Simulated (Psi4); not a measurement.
# A workflow on H2Te2

Wanted: a geometry optimisation (r2SCAN-3c/def2-mTZVPP), then vibrational wavenumbers of H2Te2. 

The calculation is run with Psi4 1.11.

## (1) The system as given

The species is H2Te2 (4 atoms), typed as a singlet with charge 0. The shape comes from GFN2-xTB, which is rough for such elements, and wasn't checked as a minimum. The run starts from this shape.

Bond lengths: Te1–Te2 2.688 Å, Te1–H3 1.648 Å, Te2–H4 1.650 Å. Angles: Te1–Te2–H4 94.5°, Te2–Te1–H3 94.1°.

## (2) A geometry optimisation at r2SCAN-3c/def2-mTZVPP (density fitting, core potential) (run 1)

h2te2.xyz

```xyz
4
H2Te2
Te     0.003560     1.086660    -0.971210
Te    -0.209560    -1.434890    -0.064560
H     -0.966790     1.715950     0.202850
H      1.172790    -1.367720     0.832920
```

run.py

```python
import psi4

psi4.set_memory('1600 MB')
psi4.set_num_threads(1)
psi4.set_output_file('run.log', False)

with open('h2te2.xyz') as f:
    atoms = ''.join(f.readlines()[2:])
mol = psi4.geometry('0 1\n' + atoms + '')

psi4.set_options(dict(geom_maxiter=60))

E, wfn = psi4.optimize("r2scan-3c", return_wfn=True)
print('E =', round(E, 9))
mol.save_xyz_file('final.xyz', False)
```

Command:

```
python run.py
```

run.log:

```text
-----------------------------------------

    			 OPTKING 3.0: for geometry optimizations

    			        with contributions from

    			-----------------------------------------

		 -- Optimization Parameters --
	GEOM_MAXITER                   =              60
	ALG_GEOM_MAXITER               =              50
	PRINT                          =               1
	OPT_TYPE                       =             MIN
	STEP_TYPE                      =             RFO
	PROGRAM                        =            PSI4
	STEEPEST_DESCENT_TYPE          =         OVERLAP
	CONJUGATE_GRADIENT_TYPE        =        FLETCHER
	OPT_COORDINATES                =        INTERNAL
	RFO_FOLLOW_ROOT                =           False
	RFO_ROOT                       =               0
	ACCEPT_SYMMETRY_BREAKING       =           False
	DYNAMIC_LVL                    =               0
	DYNAMIC_LVL_MAX                =               0
	IRC_STEP_SIZE                  =             0.2
	IRC_DIRECTION                  =         FORWARD
	IRC_POINTS                     =              20
	IRC_MODE                       =          NORMAL
	IRC_CONVERGENCE                =            -0.7
	INTRAFRAG_STEP_LIMIT           =             0.5
	INTRAFRAG_STEP_LIMIT_MIN       =           0.001
	INTRAFRAG_STEP_LIMIT_MAX       =             1.0
	INTERFRAG_STEP_LIMIT           =             0.5
	INTERFRAG_STEP_LIMIT_MIN       =           0.001
	INTERFRAG_STEP_LIMIT_MAX       =             1.0
	ENSURE_BT_CONVERGENCE          =           False
	SIMPLE_STEP_SCALING            =           False
	CONSECUTIVE_BACKSTEPS          =               0
	RFO_NORMALIZATION_MAX          =             100
	RSRFO_ALPHA_MAX                =     100000000.0
	PRINT_TRAJECTORY_XYZ_FILE      =           False
	WRITE_TRAJECTORY               =           False
	FROZEN_DISTANCE                =
	FROZEN_BEND                    =
gradient() will perform analytic gradient computation.

[... 161 lines left out ...]
	   Step    Total Energy     Delta E     Max Force     RMS Force      Max Disp      RMS Disp   ~
[... 101 lines left out ...]
	  Convergence Criteria     1.00e-06 *    3.00e-04 *             o    1.20e-03 *             o
[... 111 lines left out ...]
	                                 ==> Convergence Check <==
[... 67 lines left out ...]
	  Convergence Criteria     1.00e-06 *    3.00e-04 *             o    1.20e-03 *             o
[... 158 lines left out ...]
   @DF-RKS iter   0:  -537.47064885404006   -5.37471e+02   4.82129e-04
[... 7 lines left out ...]
   @DF-RKS iter   8:  -537.46289743752254   -2.11458e-11   1.90865e-08 DIIS
[... 41 lines left out ...]
    DFT Exchange-Correlation Energy =     -42.4705966156704307
[... 146 lines left out ...]
	                                 ==> Convergence Check <==
[... 110 lines left out ...]
   @DF-RKS iter   2:  -537.46290133618936   -3.12490e-07   1.23042e-05 DIIS
[... 13 lines left out ...]
    Final Occupation by Irrep:
[... 15 lines left out ...]
    Total Energy =                       -537.4629021812770588
[... 115 lines left out ...]
	  Convergence Criteria     1.00e-06 *    3.00e-04 *             o    1.20e-03 *             o
[... 93 lines left out ...]
   @DF-RKS iter   5:  -537.46290232276590   -2.60343e-10   5.15279e-08 DIIS
[... 41 lines left out ...]
    Two-Electron Energy =                 574.3588533445765734
[... 62 lines left out ...]
    Weights Tolerance      =       1.00E-15
[... 35 lines left out ...]
	        --- Internal Coordinate Step in ANG or DEG, aJ/ANG or AJ/DEG ---
	-------------------------------------------------------------------------------
	           Coordinate      Previous         Force          Change          New
	           ----------      --------        ------          ------        ------
	               R(1,2)       2.73856       -0.00004       -0.00004       2.73852
	               R(1,3)       1.66563        0.00000        0.00001       1.66564
	               R(2,4)       1.66563       -0.00000        0.00000       1.66564
	             B(1,2,4)      95.23318        0.00000        0.00530      95.23848
	             B(2,1,3)      95.23275        0.00000        0.00586      95.23861
	           D(3,1,2,4)     -90.02963       -0.00000       -0.03626     -90.06589
	-------------------------------------------------------------------------------

	                                 ==> Convergence Check <==

	Measures of convergence in internal coordinates in au.

	Criteria marked as inactive (o), active & met (*), and active & unmet ( ).

	----------------------------------------------------------------------------------------------
	   Step    Total Energy     Delta E     Max Force     RMS Force      Max Disp      RMS Disp
	----------------------------------------------------------------------------------------------
	  Convergence Criteria     1.00e-06 *    3.00e-04 *             o    1.20e-03 *             o
	----------------------------------------------------------------------------------------------
	     5    -537.46290232   -1.41e-07 *    1.60e-05 *    1.06e-05 o    6.33e-04 *    2.67e-04 o  ~
	----------------------------------------------------------------------------------------------

Next Geometry in Ang
	Fragment 1 (Ang)

	   Te   0.0779484865   1.2858839469  -0.4640748396
	   Te  -0.0812068661  -1.2915044737   0.4476370980
	    H  -0.8484052346   1.9368232817   0.7576033883
	    H   1.2775372309  -1.1978133350   1.4064814155

    Final optimized geometry and variables:
    Molecular point group: c1
    Full point group: C1

    Geometry (in Angstrom), charge = 0, multiplicity = 1:

    TE           0.077820020303     1.285857661457    -0.464245897257
    TE          -0.081149821907    -1.291591853882     0.447453970375
    H           -0.848129988446     1.936640717027     0.757813655898
    H            1.277333406658    -1.197517104702     1.406625333187

[set-up sections that repeat, and orbital energies of the middle runs, are left out above]
```

Standard output:

```text
Optimizer: Optimization complete!
E = -537.462902323
```

Wall time 35 s (1 thread of Intel Xeon Platinum 8488C (Sapphire Rapids), shared host); peak memory 0.67 GiB.

Step by step:

```tsv
step	energy from the first frame kept (eV)	largest force (eV/Å)
0	0.0000	0.5404
1	-0.0137	0.3008
2	-0.0208	0.0313
3	-0.0209	0.0065
4	-0.0209	0.0025
```

After the run. Bond lengths: Te1–Te2 2.739 Å, Te1–H3 1.666 Å, Te2–H4 1.666 Å. Angles: Te1–Te2–H4 95.2°, Te2–Te1–H3 95.2°.

## (3) The harmonic vibrations at r2SCAN-3c/def2-mTZVPP (density fitting, core potential) (run 2)

job.dat

```
memory 1.6 GB

molecule {
  Te    -0.023594     1.114423    -0.974157
  Te    -0.182564    -1.463026    -0.062457
  H     -0.949544     1.765207     0.247902
  H      1.175919    -1.368951     0.896714
  units angstrom
}

set {
  t                          298.15
  rotational_symmetry_number 2
}

freq("r2scan-3c")
print_variables()
```

Command:

```
psi4 -n 1 job.dat job.out
```

job.out, shortened:

```text
[...]
    !!!  WARNING: ECP capability is in beta. Please check occupations closely.  !!!
[...]
   @DF-RKS iter   8:  -537.46290225184873   -6.03105e-08   3.64661e-06 DIIS
[...]
   @DF-RKS iter   7:  -537.46289978549339   -8.27026e-06   4.62807e-06 DIIS
[...]
```

Standard output:

```text
Warning: used thermodynamics relations inappropriate for low-frequency modes: ['191.8453' '316.5142' '601.8919' '612.2967']
```

It took 2.3 min on 1 thread of Intel Xeon Platinum 8488C (Sapphire Rapids), shared host; peak memory 0.66 GiB.

## (4) What came out

| quantity | value |
| --- | --- |
| run 1, r2SCAN-3c/def2-mTZVPP: total energy at the end | -537.46290 Eh |
| run 1, r2SCAN-3c/def2-mTZVPP: dipole moment | 0.32 D |
| run 1, r2SCAN-3c/def2-mTZVPP: HOMO energy | -5.84 eV |
| run 1, r2SCAN-3c/def2-mTZVPP: LUMO energy | -2.91 eV |
| run 1, r2SCAN-3c/def2-mTZVPP: HOMO–LUMO gap | 2.93 eV |
| run 2, r2SCAN-3c/def2-mTZVPP: lowest harmonic wavenumber | 192 cm⁻¹ |
| run 2, r2SCAN-3c/def2-mTZVPP: highest harmonic wavenumber | 2089 cm⁻¹ |
| run 2, r2SCAN-3c/def2-mTZVPP: zero-point energy | 35.3 kJ/mol |
| run 2, r2SCAN-3c/def2-mTZVPP: ideal-gas entropy at 298.15 K (symmetry number 2 as used) | 71.2 cal/(mol K) |

What this shows: The optimisation (run 1, r2SCAN-3c/def2-mTZVPP) took 5 steps and changed the energy by -0.021 eV. All 6 modes are real, so the shape is a minimum at this level.
